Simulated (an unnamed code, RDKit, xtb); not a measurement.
# C3H7B2F2N: ranking a sample of isomers

Which of a sample of isomers of C3H7B2F2N is the most stable in the gas at 298.15 K, and what are its properties? The sample is small against all isomers, and the most stable one of this formula need not be in it.

The funnel: GFN2-xTB relaxations, single points with a density functional, relaxations at PBE-D3(BJ)/def2-SVP, harmonic vibrations (at GFN2-xTB), and a last energy at a higher level. All values are calculated.

### Step 1. Possible bonding patterns

Isomers were taken from a list of plausible structures; this is a sample, not all of them. That gives 7 candidates.

```tsv
label	SMILES	spin
c069	C#C[C@H]([BH2-][NH3+])B(F)F	singlet
c079	BN1CC[C@@H]1B(F)F	singlet
c149	CC#[N+][BH2-]CB(F)F	singlet
c251	NBC/C=C/B(F)F	singlet
c455	NBC/C=C\B(F)F	singlet
c597	[BH3-][N+]#CCCB(F)F	singlet
c654	[BH3-][N+]#C[C@H](C)B(F)F	singlet
```

Candidates are built by distance geometry, with a force field where one applies, in up to four conformers (letters a to d).

### Step 2. Cheap relaxation of all starts

All 25 starts are relaxed the same way. One of them, c654b (taken from a list of plausible isomers, embedded by distance geometry and UFF), in full:

The input, start.xyz:

```xyz
15
c654b
C      0.216602    -0.545270    -0.916208
C     -0.954545    -0.025224    -0.166935
C     -0.970946     1.474048    -0.155303
B      2.305555    -1.497023    -2.190630
B     -0.922574    -0.611880     1.355179
F     -0.918671    -2.036388     1.603029
F     -0.859281     0.307217     2.496300
N      1.116018    -0.983455    -1.461165
H      2.143356    -2.647980    -2.411528
H      3.254357    -1.318250    -1.573299
H      2.398321    -0.932283    -3.222643
H     -1.865721    -0.450913    -0.628258
H     -1.834144     1.869708     0.345773
H     -1.003793     1.826675    -1.253719
H     -0.066138     1.874959     0.232274
```

The run is started by

```bash
xtb start.xyz --gfn 2 --opt
```

The program printed, cut to the lines that bear on the results:

```text
* xtb version 6.7.1
[...]
          :  # basis functions                  39          :
[...]
          :  # electrons                        44          :
[...]
          :  Hamiltonian                  GFN2-xTB          :
[...]
          :  net charge                          0          :
          :  unpaired electrons                  0          :
[...]
   *** convergence criteria satisfied after 13 iterations ***
[...]
   *** GEOMETRY OPTIMIZATION CONVERGED AFTER 24 ITERATIONS ***
[...]
   *** convergence criteria satisfied after 3 iterations ***
[...]
         ::                     SUMMARY                     ::
         :::::::::::::::::::::::::::::::::::::::::::::::::::::
         :: total energy             -24.915884894036 Eh    ::
         :: gradient norm              0.000683165019 Eh/a0 ::
         :: HOMO-LUMO gap              2.518944489778 eV    ::
         ::.................................................::
         :: SCC energy               -25.202893019075 Eh    ::
         :: -> isotropic ES            0.088694313606 Eh    ::
         :: -> anisotropic ES          0.006435977985 Eh    ::
         :: -> anisotropic XC          0.014387637135 Eh    ::
         :: -> dispersion             -0.008553244832 Eh    ::
         :: repulsion energy           0.287008125039 Eh    ::
         :: add. restraining           0.000000000000 Eh    ::
         :: total charge              -0.000000000000 e     ::
         :::::::::::::::::::::::::::::::::::::::::::::::::::::
[...]
        22        2.0000           -0.3691190             -10.0442 (HOMO)
        23                         -0.2765494              -7.5253 (LUMO)
[...]
     #   Z          covCN         q      C6AA      α(0)
     1   6          1.914     0.068    29.375     8.753
     2   6          3.772    -0.081    22.086     6.697
     3   6          3.758    -0.109    22.640     6.784
     4   5          3.631     0.128    20.051     7.306
     5   5          2.354     0.531    19.945     8.489
     6   9          0.723    -0.237    11.633     4.028
     7   9          0.723    -0.232    11.579     4.018
     8   7          1.749    -0.025    22.388     7.004
     9   1          0.931    -0.105     5.720     3.740
    10   1          0.930    -0.107     5.820     3.772
    11   1          0.931    -0.104     5.712     3.737
    12   1          0.924     0.091     1.866     2.137
    13   1          0.925     0.057     2.230     2.335
    14   1          0.925     0.063     2.168     2.303
[...]
     #   Z sym  total        # sym  WBO       # sym  WBO       # sym  WBO
 ---------------------------------------------------------------------------
     1   6      3.962 --     8      2.557     2      1.045
     2   6      3.985 --     1      1.045     3      0.972     5      0.935
                            12      0.925
     3   6      3.982 --    15      0.987    14      0.985    13      0.984
                             2      0.972
     4   5      3.575 --    10      0.886    11      0.886     9      0.884
                             8      0.817
     5   5      3.259 --     7      1.113     6      1.107     2      0.935
     6   9      1.206 --     5      1.107
     7   9      1.212 --     5      1.113
     8   7      3.581 --     1      2.557     4      0.817
     9   1      0.984 --     4      0.884
    10   1      0.988 --     4      0.886
[...]
molecular dipole:
                 x           y           z       tot (Debye)
 q only:       -1.456       0.977       0.258
   full:       -1.794       1.061       0.460       5.425
molecular quadrupole (traceless):
[...]
          | TOTAL ENERGY              -24.915884894036 Eh   |
          | GRADIENT NORM               0.000683165019 Eh/α |
          | HOMO-LUMO GAP               2.518944489778 eV   |
           -------------------------------------------------
[...]
```

### Step 3. What the search left

25 of the 25 relaxations converged; 6 ended on a minimum already found. 19 distinct structures remain:

```tsv
label	start	SMILES after	spin	energy (kcal/mol)
c079d	drawn	BN1CC[C@@H]1B(F)F	singlet	0.0
c079c	drawn	BN1CC[C@@H]1B(F)F	singlet	0.0
c079b	drawn	BN1CC[C@@H]1B(F)F	singlet	0.0
c455b	drawn	NBC/C=C\B(F)F	singlet	9.9
c455a	drawn	NBC/C=C\B(F)F	singlet	10.2
c251d	drawn	NBC/C=C/B(F)F	singlet	10.3
c251a	drawn	NBC/C=C/B(F)F	singlet	10.4
c251b	drawn	NBC/C=C/B(F)F	singlet	10.6
c455d	drawn	NBC/C=C\B(F)F	singlet	11.6
c455c	drawn	NBC/C=C\B(F)F	singlet	11.7
c149b	drawn	CC#[N+][BH2-]CB(F)F	singlet	21.7
c149a	drawn	CC#[N+][BH2-]CB(F)F	singlet	24.0
c597a	drawn	[BH3-][N+]#CCCB(F)F	singlet	27.4
c597c	drawn	[BH3-][N+]#CCCB(F)F	singlet	27.6
c597d	drawn	[BH3-][N+]#CCCB(F)F	singlet	27.6
c654b	drawn	[BH3-][N+]#C[C@H](C)B(F)F	singlet	28.9
c654c	drawn	[BH3-][N+]#C[C@H](C)B(F)F	singlet	29.3
c069a	drawn	C#C[C@H]([BH2-][NH3+])B(F)F	singlet	53.3
c069b	drawn	C#C[C@H]([BH2-][NH3+])B(F)F	singlet	54.8
```

### Step 4. Second filter: single points

A choice of the minima (the low ones first, few conformers of a pattern, up to a cap) and the lowest that fell apart get a single point at r2SCAN-D4/def2-SVP on the tight-binding geometry, and one at HF/STO-3G for comparison. The lowest singlets are also tried as triplets at the same geometry (label ending in t). Within 30 kcal/mol but not screened, among others: c079b, c251b, c455d, c455c, c597d. The first, c079d:

The input, input.yaml:

```yaml
basis:
  gaussian:
    orbitals: def2-SVP
crystal:
  periodic: [false, false, false]
  atoms:
    - {symbol: C, position_ang: [1.572532, 1.491194, 0.129314]}
    - {symbol: C, position_ang: [1.000658, 1.800770, 1.517054]}
    - {symbol: C, position_ang: [-0.411301, 1.727864, 0.876489]}
    - {symbol: B, position_ang: [-0.292449, 1.070550, -1.636619]}
    - {symbol: B, position_ang: [-1.394342, 0.607486, 1.420680]}
    - {symbol: F, position_ang: [-2.566502, 0.875014, 1.957674]}
    - {symbol: F, position_ang: [-1.095898, -0.672244, 1.392905]}
    - {symbol: N, position_ang: [0.223640, 1.398324, -0.410816]}
    - {symbol: H, position_ang: [0.449499, 0.826352, -2.508005]}
    - {symbol: H, position_ang: [-1.457349, 1.060483, -1.763692]}
    - {symbol: H, position_ang: [2.134858, 0.558063, 0.053575]}
    - {symbol: H, position_ang: [2.159006, 2.296271, -0.321247]}
    - {symbol: H, position_ang: [1.194105, 1.035981, 2.264908]}
    - {symbol: H, position_ang: [1.258448, 2.776233, 1.919884]}
    - {symbol: H, position_ang: [-0.904647, 2.706363, 0.838952]}
hamiltonian:
  xc: r2scan
  dispersion: d4
scf:
  lower_state_search: off
```

The run is started by

```bash
dft run input.yaml --threads 4 --pin off --max-ram 7830MiB --events-out events.jsonl --progress --plain --runs-dir runs
```

The program printed, cut to the lines that bear on the results:

```text
Warning: RAYON_NUM_THREADS=4 ignored (pool sized by the plan → 4); use --threads N
Functional definition: r2SCAN
  name "r2SCAN"
[...]
1656 factors; their error is unknown
[...]
mean field -11489.84911910 eV, -422.2441670276 hartree, gradient 4.4e-6 eV, S^2 0.000000; 0 other end points of the search recorded, 0 dependent functions left out
reference -11489.84913098 eV, -422.2441674640 hartree; 30, 30 occupied and 117, 117 virtual orbitals, 1656 factors
Total energy: -11489.94028695 eV, -422.2475173840 hartree
Checks for a lower state left out: stability, starts, cluster_reference, orbital_swaps, neighbouring_geometries, increment
```

Run time: 1.7 s. Hardware: 4 threads of Arm Neoverse V2, shared host; peak memory 0.2 GiB.

Relative energies in kcal/mol, each column from its lowest structure that stays in one piece:

```tsv
label	SMILES	spin	GFN2-xTB	HF/STO-3G	r2SCAN-D4/def2-SVP
c455a	NBC/C=C\B(F)F	singlet	10.2	11.9	0.0
c455b	NBC/C=C\B(F)F	singlet	9.9	10.8	0.1
c251a	NBC/C=C/B(F)F	singlet	10.4	8.9	0.1
c251d	NBC/C=C/B(F)F	singlet	10.3	9.1	0.3
c149b	CC#[N+][BH2-]CB(F)F	singlet	21.7	37.9	27.5
c149a	CC#[N+][BH2-]CB(F)F	singlet	24.0	36.4	29.5
c079d	BN1CC[C@@H]1B(F)F	singlet	0.0	0.0	30.0
c079c	BN1CC[C@@H]1B(F)F	singlet	0.0	0.3	30.3
c597a	[BH3-][N+]#CCCB(F)F	singlet	27.4	42.6	41.6
c597c	[BH3-][N+]#CCCB(F)F	singlet	27.6	43.3	41.9
c654c	[BH3-][N+]#C[C@H](C)B(F)F	singlet	29.3	42.1	43.3
c654b	[BH3-][N+]#C[C@H](C)B(F)F	singlet	28.9	42.9	43.9
c455at	NBC/C=C\B(F)F	triplet	–	–	83.7
```

Measured from c455a, GFN2-xTB misplaces c079c by 40 kcal/mol against r2SCAN-D4/def2-SVP, so minima dropped on its energies alone could hide the lowest isomer.

### Step 5. Relaxing the best candidates

3 candidates are relaxed at PBE-D3(BJ)/def2-SVP (chosen among the lowest in one piece, one conformer a pattern). The first, c455a:

The input, input.yaml:

```yaml
crystal:
  periodic: [false, false, false]
  atoms:
    - {symbol: C, position_ang: [3.170761, 0.210272, -0.811632]}
    - {symbol: C, position_ang: [2.475120, -0.860505, -1.548598]}
    - {symbol: C, position_ang: [1.603138, -1.749675, -1.037875]}
    - {symbol: B, position_ang: [2.297864, 1.560624, -0.729511]}
    - {symbol: B, position_ang: [1.189359, -1.912181, 0.430016]}
    - {symbol: F, position_ang: [1.646410, -1.203354, 1.455197]}
    - {symbol: F, position_ang: [0.281699, -2.811214, 0.795616]}
    - {symbol: N, position_ang: [0.925505, 1.485061, -0.718892]}
    - {symbol: H, position_ang: [0.312439, 2.276631, -0.622388]}
    - {symbol: H, position_ang: [0.429239, 0.607755, -0.759906]}
    - {symbol: H, position_ang: [2.824692, 2.602693, -0.650035]}
    - {symbol: H, position_ang: [4.135218, 0.414125, -1.275324]}
    - {symbol: H, position_ang: [3.348206, -0.087624, 0.221938]}
    - {symbol: H, position_ang: [2.654408, -0.870968, -2.618647]}
    - {symbol: H, position_ang: [1.138425, -2.440114, -1.732411]}
basis:
  gaussian: {orbitals: def2-SVP}
scf: {lower_state_search: "off"}
total_charge: 0
hamiltonian: {xc: pbe, dispersion: d3bj}
relax: {f_tol: 0.006}
```

The run is started by

```bash
dft run input.yaml --threads 4 --pin off --max-ram 7830MiB --events-out events.jsonl --progress --plain --runs-dir runs
```

The program printed, cut to the lines that bear on the results:

```text
Warning: RAYON_NUM_THREADS=4 ignored (pool sized by the plan → 4); use --threads N
[...]
Functional definition: PBE
  name "PBE"
[...]
1656 factors; their error is unknown
[...]
mean field -11483.58363889 eV, -422.0139148767 hartree, gradient 3.7e-6 eV, S^2 0.000000; 0 other end points of the search recorded, 0 dependent functions left out
[...]
reference -11483.58367956 eV, -422.0139163712 hartree; 30, 30 occupied and 117, 117 virtual orbitals, 1656 factors
relax step   1: F+E_penalty+E_count = -11483.92921280 eV  Δ(F+E_penalty+E_count) = +0.000e0 eV  max|allowed force component| = 1.064e0 eV/Å  Δτ_max = 0.0000 Å  (22 SCF iters, accepted)
[...]
relax step   4: F+E_penalty+E_count = -11484.05630867 eV  Δ(F+E_penalty+E_count) = -1.828e-4 eV  max|allowed force component| = 3.606e-1 eV/Å  Δτ_max = 0.2000 Å  (20 SCF iters, accepted)
[...]
Atom 6 at     0.294277    -2.813216     0.887025 Å, force     0.002724     0.000118     0.000368 eV/Å
Atom 7 at     0.906240     1.506585    -0.815853 Å, force    -0.001742    -0.001114    -0.001514 eV/Å
Atom 8 at     0.305303     2.313469    -0.651085 Å, force     0.000593     0.000676     0.000697 eV/Å
Atom 9 at     0.405145     0.656330    -1.090120 Å, force     0.000956     0.000525    -0.000165 eV/Å
Atom 10 at     2.825728     2.568831    -0.302133 Å, force    -0.000132    -0.000083    -0.001205 eV/Å
Atom 11 at     4.109174     0.484662    -1.362554 Å, force    -0.000273    -0.000183     0.000160 eV/Å
Atom 12 at     3.457066    -0.083459     0.201266 Å, force    -0.000220     0.000491     0.000590 eV/Å
Atom 13 at     2.605190    -0.910350    -2.640367 Å, force    -0.000871     0.000787    -0.000432 eV/Å
Atom 14 at     1.089855    -2.486040    -1.717820 Å, force     0.000482    -0.000363     0.000090 eV/Å
Dipole moment:    -0.123621     0.241824    -0.392539 e Å
Checks for a lower state left out: stability, starts, cluster_reference, orbital_swaps, neighbouring_geometries, increment
```

Run time: 17 s. Hardware: 4 threads of Arm Neoverse V2, shared host; peak memory 0.2 GiB.

Energy change by step (eV): 0.0000, -0.1147, -0.1269, -0.1271, -0.1388, -0.1408, -0.1431, -0.1435, -0.1439, -0.1439, -0.1440, -0.1440, -0.1440, -0.1440, -0.1440.

After the run. Bond lengths: C1–C2 1.488 Å, C2–C3 1.365 Å, C1–B4 1.603 Å, C3–B5 1.543 Å, B5–F6 1.342 Å, B5–F7 1.339 Å, B4–N8 1.395 Å, N8–H9 1.019 Å, N8–H10 1.024 Å, B4–H11 1.219 Å, C1–H12 1.109 Å, C1–H13 1.112 Å, C2–H14 1.107 Å, C3–H15 1.104 Å. Some angles: C1–C2–C3 127.7°, C2–C1–B4 113.3°, C2–C3–B5 125.9°, C1–B4–N8 121.3°, C3–B5–F6 123.4°, C3–B5–F7 121.1°, F6–B5–F7 115.5°, C1–C2–H14 115.0°, C3–C2–H14 117.2°, C2–C1–H12 111.5°.

### Step 6. After refinement

```tsv
label	spin	r2SCAN-D4/def2-SVP (kcal/mol)	PBE-D3(BJ)/def2-SVP, relaxed (kcal/mol)	time
c455a	singlet	0.0	0.0	17 s
c251a	singlet	0.1	1.0	17 s
c149b	singlet	27.5	24.7	17 s
```

c455a: Bond lengths: C1–C2 1.488 Å, C2–C3 1.365 Å, C1–B4 1.603 Å, C3–B5 1.543 Å, B5–F6 1.342 Å, B5–F7 1.339 Å, B4–N8 1.395 Å, N8–H9 1.019 Å, N8–H10 1.024 Å, B4–H11 1.219 Å, C1–H12 1.109 Å, C1–H13 1.112 Å, C2–H14 1.107 Å, C3–H15 1.104 Å. Some angles: C1–C2–C3 127.7°, C2–C1–B4 113.3°, C2–C3–B5 125.9°, C1–B4–N8 121.3°, C3–B5–F6 123.4°, C3–B5–F7 121.1°, F6–B5–F7 115.5°, C1–C2–H14 115.0°, C3–C2–H14 117.2°, C2–C1–H12 111.5°.

c251a: Bond lengths: C1–C2 1.492 Å, C2–C3 1.359 Å, C1–B4 1.596 Å, C3–B5 1.541 Å, B5–F6 1.341 Å, B5–F7 1.339 Å, B4–N8 1.397 Å, N8–H9 1.022 Å, N8–H10 1.020 Å, B4–H11 1.219 Å, C1–H12 1.116 Å, C1–H13 1.111 Å, C2–H14 1.107 Å, C3–H15 1.105 Å. Some angles: C1–C2–C3 126.6°, C2–C1–B4 110.6°, C2–C3–B5 121.8°, C1–B4–N8 121.5°, C3–B5–F6 122.0°, C3–B5–F7 122.0°, F6–B5–F7 116.0°, C1–C2–H14 115.6°, C3–C2–H14 117.7°, C2–C1–H12 109.1°.

c149b: Bond lengths: C1–C2 1.448 Å, C3–B4 1.662 Å, C3–B5 1.541 Å, B5–F6 1.355 Å, B5–F7 1.341 Å, C2–N8 1.165 Å, B4–N8 1.532 Å, C1–H9 1.109 Å, C1–H10 1.108 Å, C1–H11 1.109 Å, B4–H12 1.234 Å, B4–H13 1.235 Å, C3–H14 1.107 Å, C3–H15 1.109 Å. Some angles: C1–C2–N8 178.2°, C3–B4–N8 107.8°, B4–C3–B5 107.2°, C3–B5–F6 121.5°, C3–B5–F7 124.3°, F6–B5–F7 114.0°, C2–N8–B4 174.2°, C2–C1–H9 110.5°, C2–C1–H10 110.7°, C2–C1–H11 109.0°.

### Step 7. Harmonic analysis of the finalists

The lowest few in one piece go on as finalists. In this search the thermal terms come from GFN2-xTB at its own nearest minimum. The first, c455a:

The input, start.xyz:

```xyz
15
c455a
C      3.174206     0.205370    -0.834713
C      2.452682    -0.885214    -1.543784
C      1.572049    -1.784750    -1.014784
B      2.289413     1.527347    -0.638834
B      1.202299    -1.918010     0.477556
F      1.743857    -1.160028     1.443748
F      0.294277    -2.813216     0.887025
N      0.906240     1.506585    -0.815853
H      0.305303     2.313469    -0.651085
H      0.405145     0.656330    -1.090120
H      2.825728     2.568831    -0.302133
H      4.109174     0.484662    -1.362554
H      3.457066    -0.083459     0.201266
H      2.605190    -0.910350    -2.640367
H      1.089855    -2.486040    -1.717820
```

The run is started by

```bash
xtb start.xyz --gfn 2 --ohess tight
```

The program printed, cut to the lines that bear on the results:

```text
* xtb version 6.7.1
[...]
          :  # basis functions                  39          :
[...]
          :  # electrons                        44          :
[...]
          :  Hamiltonian                  GFN2-xTB          :
[...]
          :  net charge                          0          :
          :  unpaired electrons                  0          :
[...]
   *** convergence criteria satisfied after 12 iterations ***
[...]
   *** GEOMETRY OPTIMIZATION CONVERGED AFTER 17 ITERATIONS ***
[...]
   *** convergence criteria satisfied after 3 iterations ***
[...]
         ::                     SUMMARY                     ::
         :::::::::::::::::::::::::::::::::::::::::::::::::::::
         :: total energy             -24.945620523250 Eh    ::
         :: gradient norm              0.000209539459 Eh/a0 ::
         :: HOMO-LUMO gap              3.607282259707 eV    ::
         ::.................................................::
         :: SCC energy               -25.208117384956 Eh    ::
         :: -> isotropic ES            0.084597069544 Eh    ::
         :: -> anisotropic ES          0.003604934418 Eh    ::
         :: -> anisotropic XC          0.002892849971 Eh    ::
         :: -> dispersion             -0.009315049264 Eh    ::
         :: repulsion energy           0.262496861706 Eh    ::
         :: add. restraining           0.000000000000 Eh    ::
         :: total charge              -0.000000000000 e     ::
         :::::::::::::::::::::::::::::::::::::::::::::::::::::
[...]
        22        2.0000           -0.3956266             -10.7655 (HOMO)
        23                         -0.2630614              -7.1583 (LUMO)
[...]
molecular dipole:
                 x           y           z       tot (Debye)
 q only:        0.085       0.915      -0.899
   full:       -0.070       0.700      -0.884       2.872
molecular quadrupole (traceless):
[...]
          | TOTAL ENERGY              -24.945620523251 Eh   |
          | TOTAL ENTHALPY            -24.827371921743 Eh   |
          | TOTAL FREE ENERGY         -24.872351982378 Eh   |
          | GRADIENT NORM               0.000209424109 Eh/α |
[...]
```

### Step 8. Thermal terms of the finalists

As xtb prints them, at 298.15 K, with its own treatment of low modes:

```tsv
label	SMILES	spin	lowest mode (cm⁻¹)	zero-point (kcal/mol)	G − E (kcal/mol)
c455a	NBC/C=C\B(F)F	singlet	39	67.7	46.0
c251a	NBC/C=C/B(F)F	singlet	20	67.7	45.6
c149b	CC#[N+][BH2-]CB(F)F	singlet	39	65.2	42.8
```

### Step 9. The final energy

Single points at CCSD(T)/def2-SVP + MP2/def2-TZVPP - MP2/def2-SVP on the refined geometries decide the order.

c455a, CCSD(T)/def2-SVP:

The input, input.yaml:

```yaml
crystal:
  periodic: [false, false, false]
  atoms:
    - symbol: C
      position_ang: [3.174206, 0.205370, -0.834713]
    - symbol: C
      position_ang: [2.452682, -0.885214, -1.543784]
    - symbol: C
      position_ang: [1.572049, -1.784750, -1.014784]
    - symbol: B
      position_ang: [2.289413, 1.527347, -0.638834]
    - symbol: B
      position_ang: [1.202299, -1.918010, 0.477556]
    - symbol: F
      position_ang: [1.743857, -1.160028, 1.443748]
    - symbol: F
      position_ang: [0.294277, -2.813216, 0.887025]
    - symbol: N
      position_ang: [0.906240, 1.506585, -0.815853]
    - symbol: H
      position_ang: [0.305303, 2.313469, -0.651085]
    - symbol: H
      position_ang: [0.405145, 0.656330, -1.090120]
    - symbol: H
      position_ang: [2.825728, 2.568831, -0.302133]
    - symbol: H
      position_ang: [4.109174, 0.484662, -1.362554]
    - symbol: H
      position_ang: [3.457066, -0.083459, 0.201266]
    - symbol: H
      position_ang: [2.605190, -0.910350, -2.640367]
    - symbol: H
      position_ang: [1.089855, -2.486040, -1.717820]
basis:
  gaussian:
    orbitals: def2-SVP
correlation:
  method: ccsd_t
  frozen_orbitals: {"N": 1, H: 0, C: 1, B: 1, F: 1}
```

The run is started by

```bash
dft run input.yaml --threads 4 --pin off --max-ram 7830MiB --events-out events.jsonl --progress --plain --runs-dir runs
```

The program printed, cut to the lines that bear on the results:

```text
Warning: RAYON_NUM_THREADS=4 ignored (pool sized by the plan → 4); use --threads N
Functional definition: HF
  name "HF"
[...]
1484 factors; integrals over basis functions are off by at most 1.2e-3 eV
[...]
mean field -11434.90262368 eV, -420.2249205650 hartree, gradient 1.4e-6 eV, S^2 0.000000; 0 other end points of the search recorded, 0 dependent functions left out
8 core orbitals not correlated: weight in the atoms' cores, before any rotation towards them, 1.000 or more for the frozen orbitals, at most 0.000 for the correlated occupied ones
reference -11434.90262368 eV, -420.2249205650 hartree; 22, 22 occupied and 117, 117 virtual orbitals, 1484 factors
second order -30.04781456 eV of doubles, -0.00000000 eV of singles
cycle   1  -30.70478625 eV  change   -6.6e-1 eV  update   1.3e-1
[...]
cycle  10  -31.61712896 eV  change   -1.8e-5 eV  update   1.7e-5
perturbative correction -0.91455601 eV, -0.0336093136 hartree
Total energy: -11467.43430866 eV, -421.4204379371 hartree
```

Wall time 34 s (4 threads of Arm Neoverse V2, shared host); peak memory 1.4 GiB.

[end of part 1 of 2]
